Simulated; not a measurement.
Turn this script for the program's Python interface into the input file that the command-line program reads.

`c3h6clsb.py`
```python
"""Electronic structure of the C3H6ClSb molecule."""

import argparse

import dft as az
import numpy as np

parser = argparse.ArgumentParser(description="Electronic structure of the C3H6ClSb molecule.")
parser.add_argument("--basis", required=True, help="basis")
parser.add_argument("--functional", required=True, help="exchange-correlation functional")
args = parser.parse_args()

geometry = (
    az.Crystal.molecule()
    .atom("C", (-0.9065, -0.9156, 0.3482))
    .atom("C", (-0.0783, 0.228, -0.1811))
    .atom("Sb", (0.8413, 1.564, 1.2002))
    .atom("C", (0.2058, 0.4325, -1.4946))
    .atom("Cl", (-0.5934, -0.6087, -2.7448))
    .atom("H", (-1.009, -0.8192, 1.4421))
    .atom("H", (-0.5178, -1.8547, 0.0373))
    .atom("H", (-1.9443, -0.7388, -0.0742))
    .atom("H", (0.832, 0.3943, 2.5572))
    .atom("H", (2.4735, 1.027, 0.7278))
    .atom("H", (0.762, 1.2343, -1.7975))
)

job = (
    geometry.calculation()
    .basis(gaussian=args.basis)
    .functional(args.functional)
    .forces()
)
rep = job.session().plan(threads=1).execute().report

print("reference energy %16.6f eV" % rep["reference_energy_ev"])
print("total energy     %16.6f eV" % rep["free_energy_ev"])
print("occupied orbitals outside the frozen core (up, down):", rep["n_occupied"], " frozen:", rep["n_frozen"], " virtual:", rep["n_virtual"])

symbols = [site.symbol for site in geometry.cartesian_sites]
print("forces (eV/A)")
for symbol, f in zip(symbols, rep["forces_ev_ang"]):
    print(f"  {symbol:2s} {f[0]:9.4f} {f[1]:9.4f} {f[2]:9.4f}")

charges = rep["charge_distribution"]
dipole = np.array(charges["dipole_moment_e_ang"]) * 4.803205
print("dipole (D): {:.3f} {:.3f} {:.3f}, length {:.3f}".format(*dipole, np.linalg.norm(dipole)))
print("atom  Mulliken   Lowdin")
for symbol, m, l in zip(symbols, charges["mulliken_charges_e"], charges["lowdin_charges_e"]):
    print(f"{symbol:4s} {m:9.3f} {l:8.3f}")
```

```console
$ python c3h6clsb.py --basis def2-SVP --functional cam_b3lyp
reference energy    -22259.045584 eV
total energy        -22259.045584 eV
occupied orbitals outside the frozen core (up, down): [32, 32]  frozen: 0  virtual: [84, 84]
forces (eV/A)
  C    -1.7331    2.4801    0.0070
  C     0.6779   -0.5459   -1.6846
  Sb    1.1889   -0.4029    0.8338
  C    -3.1738   -3.2181    2.2942
  Cl    0.9056    0.9541    0.7767
  H     0.1139   -0.4663   -0.1917
  H     0.3373   -1.2399   -0.2878
  H     0.7745   -0.6671    0.2882
  H    -0.0184    0.6075   -0.7773
  H    -0.7160    0.3654    0.3164
  H     1.6432    2.1333   -1.5750
dipole (D): 0.016 0.646 1.170, length 1.337
atom  Mulliken   Lowdin
C        0.082    0.037
C       -0.290   -0.253
Sb       0.314    0.344
C        0.049   -0.150
Cl      -0.127    0.167
H        0.016    0.000
H        0.047    0.005
H        0.046    0.026
H       -0.084   -0.076
H       -0.071   -0.072
H        0.017   -0.028
```

`input.yaml`:
```yaml
crystal:
  periodic: [false, false, false]
  atoms:
    - { symbol: C, position_ang: [-0.9065, -0.9156, 0.3482] }
    - { symbol: C, position_ang: [-0.0783, 0.228, -0.1811] }
    - { symbol: Sb, position_ang: [0.8413, 1.564, 1.2002] }
    - { symbol: C, position_ang: [0.2058, 0.4325, -1.4946] }
    - { symbol: Cl, position_ang: [-0.5934, -0.6087, -2.7448] }
    - { symbol: H, position_ang: [-1.009, -0.8192, 1.4421] }
    - { symbol: H, position_ang: [-0.5178, -1.8547, 0.0373] }
    - { symbol: H, position_ang: [-1.9443, -0.7388, -0.0742] }
    - { symbol: H, position_ang: [0.832, 0.3943, 2.5572] }
    - { symbol: H, position_ang: [2.4735, 1.027, 0.7278] }
    - { symbol: H, position_ang: [0.762, 1.2343, -1.7975] }
basis:
  gaussian: { orbitals: def2-SVP }
hamiltonian:
  xc: cam_b3lyp
output:
  forces: true
```

The program run on that file:
```console
$ dft run input.yaml --threads 1 --pin off --max-ram 4096MiB --backend cpu --events-out ev --progress --plain --runs-dir out
Engine: dft, aarch64-unknown-linux-gnu
Functional definition: CAM-B3LYP
  parameter alpha = 0.19
  parameter beta = 0.46
  parameter omega = 0.33/bohr
  parameter ac = 0.81
  exchange = (1 - alpha - beta)*b88_x + beta*b88_x_sr(omega) + alpha*exact_x + beta*exact_x_lr(omega)
  correlation = (1 - ac)*vwn5_c + ac*lyp_c
1243 factors; integrals over basis functions are off by at most 1.2e-3 eV
345 factors; integrals over basis functions are off by at most 9.1e-6 eV
mean field evaluation 1: about -22255.2243 eV, gradient 3.8e1 eV
mean field evaluation 2: about -22254.9778 eV, gradient 3.9e1 eV
mean field evaluation 4: about -22258.8679 eV, gradient 2.5e0 eV
mean field evaluation 8: about -22259.0453 eV, gradient 2.3e-1 eV
mean field evaluation 16: about -22259.0455 eV, gradient 5.6e-5 eV
mean field -22259.04545246 eV, -818.0048326549 hartree, gradient 2.0e-5 eV, S^2 0.000000; 0 other end points of the search recorded, 0 dependent functions left out
the calculation of the forces begins
reference -22259.04558402 eV, -818.0048374896 hartree; 32, 32 occupied and 84, 84 virtual orbitals, 1243 factors
Total energy: -22259.04558402 eV, -818.0048374896 hartree
Atom 0 at    -0.906500    -0.915600     0.348200 Å, force    -1.733131     2.480062     0.007048 eV/Å
Atom 1 at    -0.078300     0.228000    -0.181100 Å, force     0.677918    -0.545855    -1.684638 eV/Å
Atom 2 at     0.841300     1.564000     1.200200 Å, force     1.188924    -0.402944     0.833807 eV/Å
Atom 3 at     0.205800     0.432500    -1.494600 Å, force    -3.173844    -3.218148     2.294220 eV/Å
Atom 4 at    -0.593400    -0.608700    -2.744800 Å, force     0.905593     0.954126     0.776733 eV/Å
Atom 5 at    -1.009000    -0.819200     1.442100 Å, force     0.113946    -0.466290    -0.191714 eV/Å
Atom 6 at    -0.517800    -1.854700     0.037300 Å, force     0.337261    -1.239925    -0.287782 eV/Å
Atom 7 at    -1.944300    -0.738800    -0.074200 Å, force     0.774548    -0.667142     0.288160 eV/Å
Atom 8 at     0.832000     0.394300     2.557200 Å, force    -0.018401     0.607468    -0.777290 eV/Å
Atom 9 at     2.473500     1.027000     0.727800 Å, force    -0.716009     0.365385     0.316433 eV/Å
Atom 10 at     0.762000     1.234300    -1.797500 Å, force     1.643195     2.133261    -1.574978 eV/Å
Dipole moment:     0.003239     0.134438     0.243608 e Å
```

Notes:
- Total energies depend on the basis set; only differences at equal settings carry meaning.
- The geometry is a force-field or estimated start, not a minimum of this method, and the basis set is short of its limit.
- The Löwdin charges here are taken after orthogonalising the functions within each atom; they differ from plain Löwdin charges, and their signs can be unphysical.
- Hardware and time: 6.7 s on 1 thread of Arm Neoverse V2 (shared host), peak memory 0.39 GiB.

(A comment or docstring line of the script was reworded after the run, the code is as it ran; lines on the test bed's own set-up are left out of the output.)
